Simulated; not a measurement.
# Sc3Al: what a guessed cell relaxes into

Where does this trial cell of Sc3Al go when cell and atoms are let free?

Method: DFT PBE, scalar-relativistic, plane waves, PAW.

## (1) The starting structure

The structure is hexagonal, space group P6/mmm (No. 191). The conventional cell has a = 4.360 Å, b = 4.360 Å, c = 4.314 Å, α = 90.00°, β = 90.00°, γ = 120.00°. Sc (site symmetry -6m2) is surrounded by 3 Al at 2.52 Å and 3 Sc at 2.52 Å. Sc (site symmetry 6/mmm) has 2 Al at 2.16 Å as nearest neighbours. Around Al (site symmetry 6/mmm) lie 2 Sc at 2.16 Å.

As a file:

```cif
data_structure
_symmetry_space_group_name_H-M 'P 1'
_symmetry_Int_Tables_number 1
_cell_length_a 4.3598
_cell_length_b 4.3598
_cell_length_c 4.3142
_cell_angle_alpha 90.000
_cell_angle_beta 90.000
_cell_angle_gamma 120.000
_cell_volume 71.02
loop_
_atom_site_label
_atom_site_type_symbol
_atom_site_fract_x
_atom_site_fract_y
_atom_site_fract_z
_atom_site_occupancy
Sc1 Sc 0.33333 0.66667 0.50000 1
Sc2 Sc 0.66667 0.33333 0.50000 1
Sc3 Sc 0.00000 0.00000 0.00000 1
Al1 Al 0.00000 0.00000 0.50000 1
```

Recipe of the guess: random cell by space group and Wyckoff sites (P6/mmm, No. 191). Its size is a rough estimate.

## (2) A first look at the guess

Contents of input.yaml:

```yaml
crystal:
  lattice:
    - [4.35975466, 0.0, 0.0]
    - [-2.17987733, 3.77565829, 0.0]
    - [0.0, 0.0, 4.3141948]
  atoms:
    - { symbol: Sc, position: [0.33333333, 0.66666667, 0.5] }
    - { symbol: Sc, position: [0.66666667, 0.33333333, 0.5] }
    - { symbol: Sc, position: [0.0, 0.0, 0.0] }
    - { symbol: Al, position: [0.0, 0.0, 0.5] }
basis:
  ecutwfc: 420
kpoints:
  mp_grid: { grid: [6, 6, 4] }
hamiltonian:
  xc: pbe
scf:
  occupations: { method: gaussian, width: 0.1 }
  lower_state_search: "off"
output:
  forces: true
  stress: true
  eigenvalues: true
```

Launch:

```console
> dft run input.yaml --threads 1 --pin off --max-ram 2560MiB --backend cpu --events-out ev --progress --plain --runs-dir out
```

The log of the run (excerpt; [...] marks lines left out):

```text
[...]
SCF converged after 7 iterations
Free energy (F): -6939.026080 eV
[...]
E sigma→0 (E₀):  -6939.017608 eV
Entropy (-TS):   -0.016943 eV (-4.236 meV/atom)
Fermi energy:    11.319787 eV
[...]
--- Forces (eV/Å), atoms counted from 1 ---
  atom   1  Sc    -0.00000000     0.00000000     0.00000000
  atom   2  Sc    -0.00000000    -0.00000000     0.00000000
  atom   3  Sc     0.00000000     0.00000000     0.00000000
  atom   4  Al     0.00000000     0.00000000     0.00000000
[...]
--- Stress (GPa, compression-positive) ---
       39.532930       0.000000       0.000000
        0.000000      39.532930       0.000000
        0.000000       0.000000      51.422445
  P = ⅓ Tr σ = 43.4961 GPa (434.961 kbar)
--- Band table (eV; the first three rows and the last of 21) ---
  k-point 0: bands = ["-37.4170", "-37.2514", "-36.7347", "-16.5502", "-16.5502", "-16.5478", "-16.0021", "-16.0021", "-15.6957", "-15.3264", "-15.3131", "-15.3131", "4.1874", "9.4010", "9.8777", "9.8777", "11.8715", "11.8715", "12.5844", "12.5844", "12.6283", "12.6283"]
[...]
```

Run time: 2.2 s. Hardware: 1 thread of Arm Neoverse V1, shared host; peak memory 0.32 GiB.

From the probe: pressure 43.5 GPa, largest force 0.00 eV/Å, gap on this mesh none (metal). A cheap, loose relaxation comes first.

## (3) Rough relaxation on the coarse mesh

input.yaml, as its differences from that of step 2:

```diff
@@ -23 +23,6 @@
   eigenvalues: true
+relax:
+  adjacent_minimum: "off"
+  f_tol: 0.04
+  max_steps: 70
+  cell: { stress_tol: 0.4 }
```

Launch:

```console
> dft run input.yaml --threads 1 --pin off --max-ram 2560MiB --backend cpu --events-out ev --progress --plain --runs-dir out
```

The log of the run:

```text
Warning: RAYON_NUM_THREADS=1 ignored (pool sized by the plan → 1); use --threads N
Engine: dft, aarch64-unknown-linux-gnu
Pseudopotentials: kind: paw
Pseudopotential: Sc, paw, valence charge 11, recommended cutoff 420 eV (normal), Sc.paw
Pseudopotential: Al, paw, valence charge 3, recommended cutoff 420 eV (normal), Al.paw
Functional definition: PBE
  parameter kappa = 0.804
  parameter beta = 0.06672455060314922
  exchange = pbe_x(kappa = kappa, mu = beta*pi^2/3)
  correlation = pbe_c(beta = beta)
Crystal: 4 atoms, lattice volume = 71.016 Å³
Basis set: ecut = 420 eV, 1389 PW (Γ), exchange–correlation on 60×60×60 points (8 copies of the dense FFT grid, shifted against one another)
Bands: 22, of which v1, the nominal top of the filled ones, is band 18 counted from 1 (17 counted from 0)
Symmetry: 24 space group operations
Space group: P6/mmm (ITA 191), of the structure as read, at distance tolerance 4.1e-5 Å
k-points: 21 of 144
Non-local potential: Sc, projectors of the file, l = 0: 3, l = 1: 2, l = 2: 3, l = 3: 1
Non-local potential: Al, projectors of the file, l = 0: 2, l = 1: 2, l = 2: 1
PAW form: soft (Blöchl's): semilocal exchange-correlation on the pseudo side does not see the compensation charge
PAW one-centre angular grid: Sc, 590 points (default); XC on 64 Gauss nodes
PAW one-centre angular grid: Al, 110 points (default); XC on 64 Gauss nodes
Initial density: superposition of atomic densities (neutral atoms: chi_scale 0, normalization atom), corrected by the library's trained network
Initial wavefunctions: pseudopotential atomic-orbital guess
Functional: x = pbe(κ = 0.804, μ = 0.2195149727645171), c = pbe(β = 0.06672455060314922)
SCF iter   1: F=—  HF=-6939.050456 eV  |F-HF|=—  |Δ(HF+E_count)|=         —  Δρ=1.30e-2  dr2=1.91e-1  ethr=1.77e-3  ⟨swp⟩=4.6  Hψ=1952  notcnv=0
preconditioner: auto → Kerker (q_TF=auto, 2.436 Å⁻¹)  [metal: Δε(μ)=0.052 eV  Ē_g=3.104 eV  σ=0.100 eV  W_gap=0.29  n_scr=20 (ndim 8)  ℏωp=15.3 eV  f_vac=0.000  D(μ)=3.79/eV (n_scr^D=28)]
SCF iter   2: F=—  HF=-6939.031694 eV  |F-HF|=—  |Δ(HF+E_count)|=   1.88e-2  Δρ=6.81e-3  dr2=4.54e-2  ethr=5.30e-4  ⟨swp⟩=1.5  Hψ=641  notcnv=0
SCF iter   3: F=—  HF=-6939.026273 eV  |F-HF|=—  |Δ(HF+E_count)|=   5.42e-3  Δρ=1.22e-3  dr2=1.14e-3  ethr=1.26e-4  ⟨swp⟩=2.0  Hψ=568  notcnv=0  defer=2
SCF iter   4: F=—  HF=-6939.026149 eV  |F-HF|=—  |Δ(HF+E_count)|=   1.24e-4  Δρ=2.32e-4  dr2=4.33e-5  ethr=3.17e-6  ⟨swp⟩=2.0  Hψ=563  notcnv=0  defer=2
SCF iter   5: F=—  HF=-6939.026080 eV  |F-HF|=—  |Δ(HF+E_count)|=   6.90e-5  Δρ=5.92e-5  dr2=4.29e-6  ethr=1.20e-7  ⟨swp⟩=2.2  Hψ=540  notcnv=0  defer=2
SCF iter   6: F=—  HF=-6939.026080 eV  |F-HF|=—  |Δ(HF+E_count)|=   2.57e-7  Δρ=1.25e-5  dr2=2.30e-7  ethr=1.19e-8  ⟨swp⟩=2.0  Hψ=529  notcnv=0  defer=2
SCF iter   7: F=-6939.026080 eV  HF=-6939.026080 eV  |F-HF|=9.68e-9  |Δ(HF+E_count)|=   5.29e-8  Δρ=3.82e-6  dr2=1.48e-8  ethr=2.78e-10  ⟨swp⟩=5.1  Hψ=1703  notcnv=0
SCF 1 converged in 7 iterations: F = -6939.026080 eV  dr2 = 1.48e-8
relax step   1: F+E_penalty+E_count = -6939.02607988 eV  Δ(F+E_penalty+E_count) = +0.000e0 eV  max|allowed force component| = 1.480e-16 eV/Å  Δτ_max = 0.0000 Å  P = +43.496 GPa  Ω = 71.016 Å³  (7 SCF iters, dr2 threshold 1.00e-7 eV, accepted)
Crystal: 4 atoms, lattice volume = 80.440 Å³
Basis set: ecut = 420 eV, 1545 PW (Γ), exchange–correlation on 60×60×60 points (8 copies of the dense FFT grid, shifted against one another)
Initial density: handed on by an earlier stage of this run
Initial wavefunctions: those handed on with the density
iter 1 solved again at ethr=5.33e-4 eV; its pass at ethr=3.10e-3 eV (dr2=1.92e-1 eV) is discarded
SCF iter   1: F=—  HF=-6941.100073 eV  |F-HF|=—  |Δ(HF+E_count)|=         —  Δρ=8.81e-3  dr2=1.94e-1  ethr=5.33e-4  ⟨swp⟩=1.0  Hψ=2677  notcnv=0
preconditioner: auto → Kerker (q_TF=auto, 2.386 Å⁻¹)  [metal: Δε(μ)=0.011 eV  Ē_g=2.951 eV  σ=0.100 eV  W_gap=0.06  n_scr=20 (ndim 8)  ℏωp=14.3 eV  f_vac=0.000  D(μ)=3.26/eV (n_scr^D=20)]
SCF iter   2: F=—  HF=-6941.079647 eV  |F-HF|=—  |Δ(HF+E_count)|=   2.04e-2  Δρ=4.96e-3  dr2=6.13e-2  ethr=5.33e-4  ⟨swp⟩=1.3  Hψ=470  notcnv=0
SCF iter   3: F=—  HF=-6941.068016 eV  |F-HF|=—  |Δ(HF+E_count)|=   1.16e-2  Δρ=1.26e-3  dr2=3.41e-3  ethr=1.70e-4  ⟨swp⟩=2.0  Hψ=545  notcnv=0
SCF iter   4: F=—  HF=-6941.067233 eV  |F-HF|=—  |Δ(HF+E_count)|=   7.83e-4  Δρ=3.24e-4  dr2=1.52e-4  ethr=9.47e-6  ⟨swp⟩=2.0  Hψ=536  notcnv=0
SCF iter   5: F=—  HF=-6941.067338 eV  |F-HF|=—  |Δ(HF+E_count)|=   1.05e-4  Δρ=1.00e-4  dr2=7.90e-6  ethr=4.23e-7  ⟨swp⟩=2.0  Hψ=571  notcnv=0
SCF iter   6: F=—  HF=-6941.067340 eV  |F-HF|=—  |Δ(HF+E_count)|=   2.35e-6  Δρ=2.23e-5  dr2=4.92e-7  ethr=2.19e-8  ⟨swp⟩=2.7  Hψ=754  notcnv=0
SCF iter   7: F=-6941.067340 eV  HF=-6941.067340 eV  |F-HF|=6.38e-9  |Δ(HF+E_count)|=   7.11e-8  Δρ=5.24e-6  dr2=1.74e-8  ethr=1.11e-9  ⟨swp⟩=5.6  Hψ=1862  notcnv=0
SCF 2 converged in 7 iterations: F = -6941.067340 eV  dr2 = 1.74e-8
relax step   2: F+E_penalty+E_count = -6941.06734005 eV  Δ(F+E_penalty+E_count) = -2.041e0 eV  max|allowed force component| = 9.252e-17 eV/Å  Δτ_max = 0.0000 Å  P = +26.166 GPa  Ω = 80.440 Å³  energy of the carried Pulay correction = -2.672e-3 eV  (7 SCF iters, dr2 threshold 4.00e-7 eV, accepted)
Crystal: 4 atoms, lattice volume = 89.601 Å³
Basis set: ecut = 420 eV, 1749 PW (Γ), exchange–correlation on 60×60×60 points (8 copies of the dense FFT grid, shifted against one another)
iter 1 solved again at ethr=3.36e-4 eV; its pass at ethr=3.10e-3 eV (dr2=1.21e-1 eV) is discarded
SCF iter   1: F=—  HF=-6942.282958 eV  |F-HF|=—  |Δ(HF+E_count)|=         —  Δρ=6.37e-3  dr2=1.22e-1  ethr=3.36e-4  ⟨swp⟩=1.0  Hψ=2708  notcnv=0
preconditioner: auto → Kerker (q_TF=auto, 2.344 Å⁻¹)  [metal: Δε(μ)=0.044 eV  Ē_g=2.777 eV  σ=0.100 eV  W_gap=0.24  n_scr=20 (ndim 8)  ℏωp=13.6 eV  f_vac=0.000  D(μ)=4.44/eV (n_scr^D=28)]
SCF iter   2: F=—  HF=-6942.269599 eV  |F-HF|=—  |Δ(HF+E_count)|=   1.34e-2  Δρ=3.69e-3  dr2=4.10e-2  ethr=3.36e-4  ⟨swp⟩=1.1  Hψ=464  notcnv=0
SCF iter   3: F=—  HF=-6942.261796 eV  |F-HF|=—  |Δ(HF+E_count)|=   7.80e-3  Δρ=1.01e-3  dr2=2.34e-3  ethr=1.14e-4  ⟨swp⟩=2.0  Hψ=546  notcnv=0
SCF iter   4: F=—  HF=-6942.261307 eV  |F-HF|=—  |Δ(HF+E_count)|=   4.89e-4  Δρ=2.73e-4  dr2=1.32e-4  ethr=6.51e-6  ⟨swp⟩=2.0  Hψ=555  notcnv=0
SCF iter   5: F=—  HF=-6942.261682 eV  |F-HF|=—  |Δ(HF+E_count)|=   3.74e-4  Δρ=9.48e-5  dr2=7.99e-6  ethr=3.66e-7  ⟨swp⟩=2.0  Hψ=558  notcnv=0
SCF iter   6: F=—  HF=-6942.261684 eV  |F-HF|=—  |Δ(HF+E_count)|=   2.79e-6  Δρ=2.33e-5  dr2=6.78e-7  ethr=2.22e-8  ⟨swp⟩=3.0  Hψ=878  notcnv=0
SCF iter   7: F=-6942.261684 eV  HF=-6942.261684 eV  |F-HF|=5.98e-9  |Δ(HF+E_count)|=   5.77e-8  Δρ=4.38e-6  dr2=1.98e-8  ethr=1.11e-9  ⟨swp⟩=5.6  Hψ=1875  notcnv=0
SCF 3 converged in 7 iterations: F = -6942.261684 eV  dr2 = 1.98e-8
relax step   3: F+E_penalty+E_count = -6942.26168437 eV  Δ(F+E_penalty+E_count) = -1.194e0 eV  max|allowed force component| = 4.048e-17 eV/Å  Δτ_max = 0.0000 Å  P = +15.032 GPa  Ω = 89.601 Å³  energy of the carried Pulay correction = -4.965e-3 eV  (7 SCF iters, dr2 threshold 4.00e-7 eV, accepted)
[... 12 lines left out ...]
relax step   4: F+E_penalty+E_count = -6942.93864473 eV  Δ(F+E_penalty+E_count) = -6.770e-1 eV  max|allowed force component| = 9.252e-18 eV/Å  Δτ_max = 0.0000 Å  P = +7.074 GPa  Ω = 99.259 Å³  energy of the carried Pulay correction = -7.118e-3 eV  (7 SCF iters, dr2 threshold 4.00e-7 eV, accepted)
[... 12 lines left out ...]
relax step   5: F+E_penalty+E_count = -6943.19471437 eV  Δ(F+E_penalty+E_count) = -2.561e-1 eV  max|allowed force component| = 5.927e-18 eV/Å  Δτ_max = 0.0000 Å  P = +1.440 GPa  Ω = 108.443 Å³  energy of the carried Pulay correction = -8.948e-3 eV  (7 SCF iters, dr2 threshold 4.00e-7 eV, accepted)
[... 11 lines left out ...]
relax step   6: F+E_penalty+E_count = -6943.20794193 eV  Δ(F+E_penalty+E_count) = -1.323e-2 eV  max|allowed force component| = 4.481e-18 eV/Å  Δτ_max = 0.0000 Å  P = +0.072 GPa  Ω = 111.070 Å³  energy of the carried Pulay correction = -9.438e-3 eV  (6 SCF iters, dr2 threshold 4.00e-7 eV, accepted)
[... 11 lines left out ...]
relax step   7: F+E_penalty+E_count = -6943.28442765 eV  Δ(F+E_penalty+E_count) = -7.649e-2 eV  max|allowed force component| = 4.987e-18 eV/Å  Δτ_max = 0.0000 Å  P = +1.076 GPa  Ω = 111.070 Å³  stress off target by 1.70e0 GPa  SCF on the basis re-selected at this cell (its energy is not comparable with the rows above)  (6 SCF iters)
[... 12 lines left out ...]
relax step   8: F+E_penalty+E_count = -6943.29412369 eV  Δ(F+E_penalty+E_count) = -9.696e-3 eV  max|allowed force component| = 1.084e-18 eV/Å  Δτ_max = 0.0000 Å  P = +0.220 GPa  Ω = 113.208 Å³  energy of the carried Pulay correction = -3.822e-4 eV  (6 SCF iters, dr2 threshold 4.00e-7 eV, accepted)
iter 1 solved again at ethr=7.04e-8 eV; its pass at ethr=3.10e-3 eV (dr2=2.54e-5 eV) is discarded
SCF iter   1: F=—  HF=-6943.294532 eV  |F-HF|=—  |Δ(HF+E_count)|=         —  Δρ=2.70e-5  dr2=1.33e-7  ethr=7.04e-8  ⟨swp⟩=3.8  Hψ=3280  notcnv=0
preconditioner: auto → Kerker (q_TF=auto, 2.254 Å⁻¹)  [metal: Δε(μ)=0.025 eV  Ē_g=2.451 eV  σ=0.100 eV  W_gap=0.14  n_scr=20 (ndim 8)  ℏωp=12.1 eV  f_vac=0.000  D(μ)=7.38/eV (n_scr^D=70)]
SCF iter   2: F=—  HF=-6943.294498 eV  |F-HF|=—  |Δ(HF+E_count)|=   3.42e-5  Δρ=1.44e-5  dr2=4.26e-8  ethr=3.70e-10  ⟨swp⟩=2.0  Hψ=745  notcnv=0
SCF iter   3: F=—  HF=-6943.294498 eV  |F-HF|=—  |Δ(HF+E_count)|=   3.03e-7  Δρ=2.08e-6  dr2=4.15e-9  ethr=1.18e-10  ⟨swp⟩=2.0  Hψ=552  notcnv=0
iter 4 did not close the SCF: its close was put off for the readings that it lacked (scf_convergence_deferred on its scf_iter line)
SCF iter   4: F=-6943.294498 eV  HF=-6943.294498 eV  |F-HF|=3.18e-11  |Δ(HF+E_count)|=   2.73e-9  Δρ=7.13e-7  dr2=1.03e-9  ethr=1.15e-11  ⟨swp⟩=1.5  Hψ=477  notcnv=0
iter 5 did not close the SCF: its close was put off for the readings that it lacked (scf_convergence_deferred on its scf_iter line)
SCF iter   5: F=-6943.294498 eV  HF=-6943.294498 eV  |F-HF|=1.36e-11  |Δ(HF+E_count)|=  3.40e-10  Δρ=2.05e-7  dr2=9.08e-11  ethr=2.86e-12  ⟨swp⟩=2.0  Hψ=584  notcnv=0
SCF iter   6: F=-6943.294498 eV  HF=-6943.294498 eV  |F-HF|=1.09e-11  |Δ(HF+E_count)|=  1.82e-11  Δρ=7.59e-8  dr2=1.58e-11  ethr=1.00e-12  ⟨swp⟩=2.0  Hψ=1114  notcnv=0
SCF 9 converged in 6 iterations: F = -6943.294498 eV  dr2 = 1.58e-11
relax step   9: F+E_penalty+E_count = -6943.29449786 eV  Δ(F+E_penalty+E_count) = -3.742e-4 eV  max|allowed force component| = 1.156e-18 eV/Å  Δτ_max = 0.0000 Å  P = +0.220 GPa  Ω = 113.208 Å³  stress off target by 3.87e-1 GPa  SCF on the basis re-selected at this cell (its energy is not comparable with the rows above)  (6 SCF iters)
basis re-selected at this cell: Δ(F+E_penalty+E_count) = -3.742e-4 eV, ΔP = -0.001 GPa vs the last step (what re-selecting the basis moved, of the pressure what is left beyond the Pulay correction that the steps carried, after the strain that the cell walked since its last selection, with what the two solves' SCF thresholds leave and, on support functions, any second-order correction that the steps lacked; it is no measure of the basis error at this ecutwfc). This SCF's stress stands 3.87e-1 GPa from its target on what of the cell is left free (relax.cell.stress_tol is 4.00e-1 GPa) and its largest allowed force component is 1.16e-18 eV/Å (relax.f_tol is 4.00e-2 eV/Å): within both
SCF converged after 6 iterations
Free energy (F): -6943.294498 eV
Harris-Foulkes:  -6943.294498 eV  (|F-HF|=1.09e-11)
Internal energy: -6943.257606 eV  (E = F + TS)
E sigma→0 (E₀):  -6943.276052 eV
Entropy (-TS):   -0.036892 eV (-9.223 meV/atom)
Fermi energy:    6.397672 eV
--- Per-component energies (eV) ---
  E_band       = -602.352417
  E_kinetic    = 802.090747
  E_local      = -3171.811920  (includes V_loc(G=0)·N_el)
  E_nonlocal   = 262.353629
  E_hartree    = 1135.497972
  E_xc         = -350.135972
  E_vxc        = -412.869733  (∫ρ·V_xc dr)
  E_paw        = -3334.859171  (= ΣΔE_a)
  E_vpaw       = -353.111079  (= ΣTr[D̂ρ^β])
  E_aug_tail   = 0.000028  (compensation charges beyond the density's cutoff)
  E_ewald      = -2286.392919
  E_smearing   = -0.036892  (= −TS)
  E_closure    = 0.000000  (closes the sum)
  Σ components = -6943.294498   (vs F -6943.294498, Δ=0.00e0)
--- Forces (eV/Å), atoms counted from 1 ---
  atom   1  Sc     0.00000000     0.00000000     0.00000000
  atom   2  Sc    -0.00000000    -0.00000000    -0.00000000
  atom   3  Sc     0.00000000     0.00000000     0.00000000
  atom   4  Al     0.00000000    -0.00000000     0.00000000
  max |Σ_I F_I| component: 5.78e-19 eV/Å
--- Stress (GPa, compression-positive) ---
        0.135927       0.000000       0.000000
        0.000000       0.135927       0.000000
        0.000000       0.000000       0.386711
  P = ⅓ Tr σ = 0.2195 GPa (2.195 kbar)
--- Band table (eV; the first three rows and the last of 21) ---
  k-point 0: bands = ["-43.8274", "-43.2491", "-43.1203", "-22.4819", "-22.4819", "-22.3141", "-22.0574", "-22.0574", "-21.8806", "-21.7697", "-21.6327", "-21.6327", "0.0733", "5.1193", "5.1849", "5.1849", "6.0877", "7.0444", "7.0444", "7.1052", "7.1052", "7.3191"]
  k-point 1: bands = ["-43.8273", "-43.2491", "-43.1202", "-22.4818", "-22.4818", "-22.3147", "-22.0574", "-22.0574", "-21.8820", "-21.7698", "-21.6328", "-21.6328", "0.3198", "4.3247", "5.0176", "5.0176", "6.1143", "6.7632", "6.7632", "7.4871", "7.4871", "7.5607"]
  k-point 2: bands = ["-43.8272", "-43.2491", "-43.1202", "-22.4817", "-22.4817", "-22.3152", "-22.0573", "-22.0573", "-21.8835", "-21.7701", "-21.6329", "-21.6329", "0.6433", "3.5382", "4.8845", "4.8845", "6.5321", "6.6025", "6.6025", "7.5287", "7.5287", "7.5487"]
  k-point 20: bands = ["-43.8272", "-43.1850", "-43.1850", "-22.4834", "-22.4834", "-22.3197", "-22.1156", "-21.8473", "-21.8473", "-21.8262", "-21.8262", "-21.5695", "1.8184", "4.2071", "4.3297", "4.3297", "6.0116", "6.0116", "6.9727", "7.0095", "7.0095", "7.2981"]
--- Relaxed structure (7 steps of the walk, 7 accepted, 2 SCFs on fresh bases) ---
  F+E_penalty+E_count = -6943.29449786 eV   max|allowed force component| = 1.156e-18 eV/Å   (the final SCF, on the basis selected at the relaxed cell)
  cell:  # Å, volume = 113.2079 Å³
    - [4.980659052114793, -2.0705355733702113e-34, 0.0]
    - [-2.4903295260573963, 4.313377266720333, 0.0]
    - [0.0, 0.0, 5.269538407552033]
  atoms:
    - { symbol: Sc, position: [0.33333333333333326, 0.6666666666666665, 0.5] }
    - { symbol: Sc, position: [0.6666666666666666, 0.33333333333333326, 0.5] }
    - { symbol: Sc, position: [-8.378220426379e-36, -1.8597073807418403e-35, 0.0] }
    - { symbol: Al, position: [1.2514533597300296e-35, 4.782104693336157e-36, 0.5] }
```

Run time: 26 s. Hardware: 1 thread of Arm Neoverse V1, shared host; peak memory 0.38 GiB.

Relaxation path:

```
step  energy from step 1 (eV/cell)  largest force component (eV/Å)  pressure (GPa)  volume (Å³)
   1                        0.0000                          0.0000           43.50        71.02
   2                       -2.0413                          0.0000           26.17        80.44
   3                       -3.2356                          0.0000           15.03        89.60
   4                       -3.9126                          0.0000            7.07        99.26
   5                       -4.1686                          0.0000            1.44       108.44
   6                       -4.1819                          0.0000            0.07       111.07
   7                       -4.2583                          0.0000            1.08       111.07
   8                       -4.2680                          0.0000            0.22       113.21
   9                       -4.2684                          0.0000            0.22       113.21
```

Step 1 is the start. Steps 7, 9 each repeat the geometry before them on a plane-wave basis chosen anew, so the energy can jump there without any move.

|  | before | after | change |
| --- | --- | --- | --- |
| a (Å) | 4.360 | 4.981 | +14.2 % |
| b (Å) | 4.360 | 4.981 | +14.2 % |
| c (Å) | 4.314 | 5.270 | +22.1 % |
| volume (Å³/atom) | 17.75 | 28.30 | +59.4 % |
| shortest distance (Å) | 2.157 | 2.635 | +22.1 % |
| space group (0.01 Å) | P6/mmm | P6/mmm | same |

Forces and stress were held to the start's 24 operations: a distortion of lower symmetry was not tested.

## (4) Spin check on a coarse mesh

Contents of input.yaml:

```yaml
crystal:
  lattice:
    - [4.9806590521, 0.0, 0.0]
    - [-2.4903295261, 4.3133772667, 0.0]
    - [0.0, 0.0, 5.2695384076]
  atoms:
    - { symbol: Sc, position: [0.3333333333, 0.6666666667, 0.5], spin: 1.0 }
    - { symbol: Sc, position: [0.6666666667, 0.3333333333, 0.5], spin: 1.0 }
    - { symbol: Sc, position: [0.0, 0.0, 0.0], spin: 1.0 }
    - { symbol: Al, position: [0.0, 0.0, 0.5] }
basis:
  ecutwfc: 420
kpoints:
  mp_grid: { grid: [6, 6, 4] }
hamiltonian:
  xc: pbe
scf:
  occupations: { method: gaussian, width: 0.1 }
  lower_state_search: "off"
output:
  forces: true
  stress: true
  eigenvalues: true
  populations: true
magnetization:
  spin_polarized: true
```

Launch:

```console
> dft run input.yaml --threads 1 --pin off --max-ram 2560MiB --backend cpu --events-out ev --progress --plain --runs-dir out
```

The log of the run (excerpt; [...] marks lines left out):

```text
[...]
SCF converged after 24 iterations
Magnetization: 0.0012 μB (18.0006 up, 17.9994 down)
Absolute magnetization: 0.0012 μB (∫|ρ↑−ρ↓|, with the PAW one-centre terms)
Spin contamination: 0.0000 ħ² per cell (⟨S²⟩ above its minimum at these occupations)
Per-site moments (μB) at R_I (Å): [(0.0002700264711574643, 1.186178748343534), (0.0002700264711573519, 1.186178748343534), (0.00012479069016414597, 1.0868422965675), (-1.4688347003348363e-5, 1.0868422965675)]
Free energy (F): -6943.294498 eV
[...]
E sigma→0 (E₀):  -6943.276052 eV
Entropy (-TS):   -0.036892 eV (-9.223 meV/atom)
Fermi energy:    6.397673 eV
[...]
--- Forces (eV/Å), atoms counted from 1 ---
  atom   1  Sc     0.00000000    -0.00000000     0.00000000
  atom   2  Sc    -0.00000000     0.00000000     0.00000000
  atom   3  Sc    -0.00000000     0.00000000     0.00000000
  atom   4  Al    -0.00000000     0.00000000     0.00000000
[...]
--- Stress (GPa, compression-positive) ---
        0.135911      -0.000000       0.000000
        0.000000       0.135911       0.000000
        0.000000       0.000000       0.386727
  P = ⅓ Tr σ = 0.2195 GPa (2.195 kbar)
--- Band table (eV; the first three rows and the last of 42) ---
  k-point 0 ↑: bands = ["-43.8274", "-43.2492", "-43.1204", "-22.4820", "-22.4820", "-22.3142", "-22.0575", "-22.0575", "-21.8808", "-21.7698", "-21.6328", "-21.6328", "0.0732", "5.1193", "5.1849", "5.1849", "6.0876", "7.0443", "7.0443", "7.1050", "7.1050", "7.3191", "7.3381", "7.3381"]
[...]
--- Löwdin populations: 4 sites ---
  site symbol       q [e]    m [muB]
     0     Sc     10.5578     0.0004
     1     Sc     10.5578     0.0004
     2     Sc     10.2960     0.0002
     3     Al      4.1154    -0.0000
  spilling = 0.013138 (of n_electrons = 36.000000)
```

It took 22 s on 1 thread of Arm Neoverse V1, shared host; peak memory 0.41 GiB.

Per atom:

```
atom  Löwdin electrons
 Sc1             10.56
 Sc2             10.56
 Sc3             10.30
 Al4              4.12
```

The Löwdin counts miss 0.47 of the 36 electrons, which the atomic orbitals do not span, so they are no charges.

The same cell is solved with trial moments on Sc. The largest site moment that stays is 0.00 μB and the cell's total 0.00 μB. The workflow keeps spin only above 0.25 μB on a site, so the next run goes without spin.

(Part 1 of 2 ends here.)
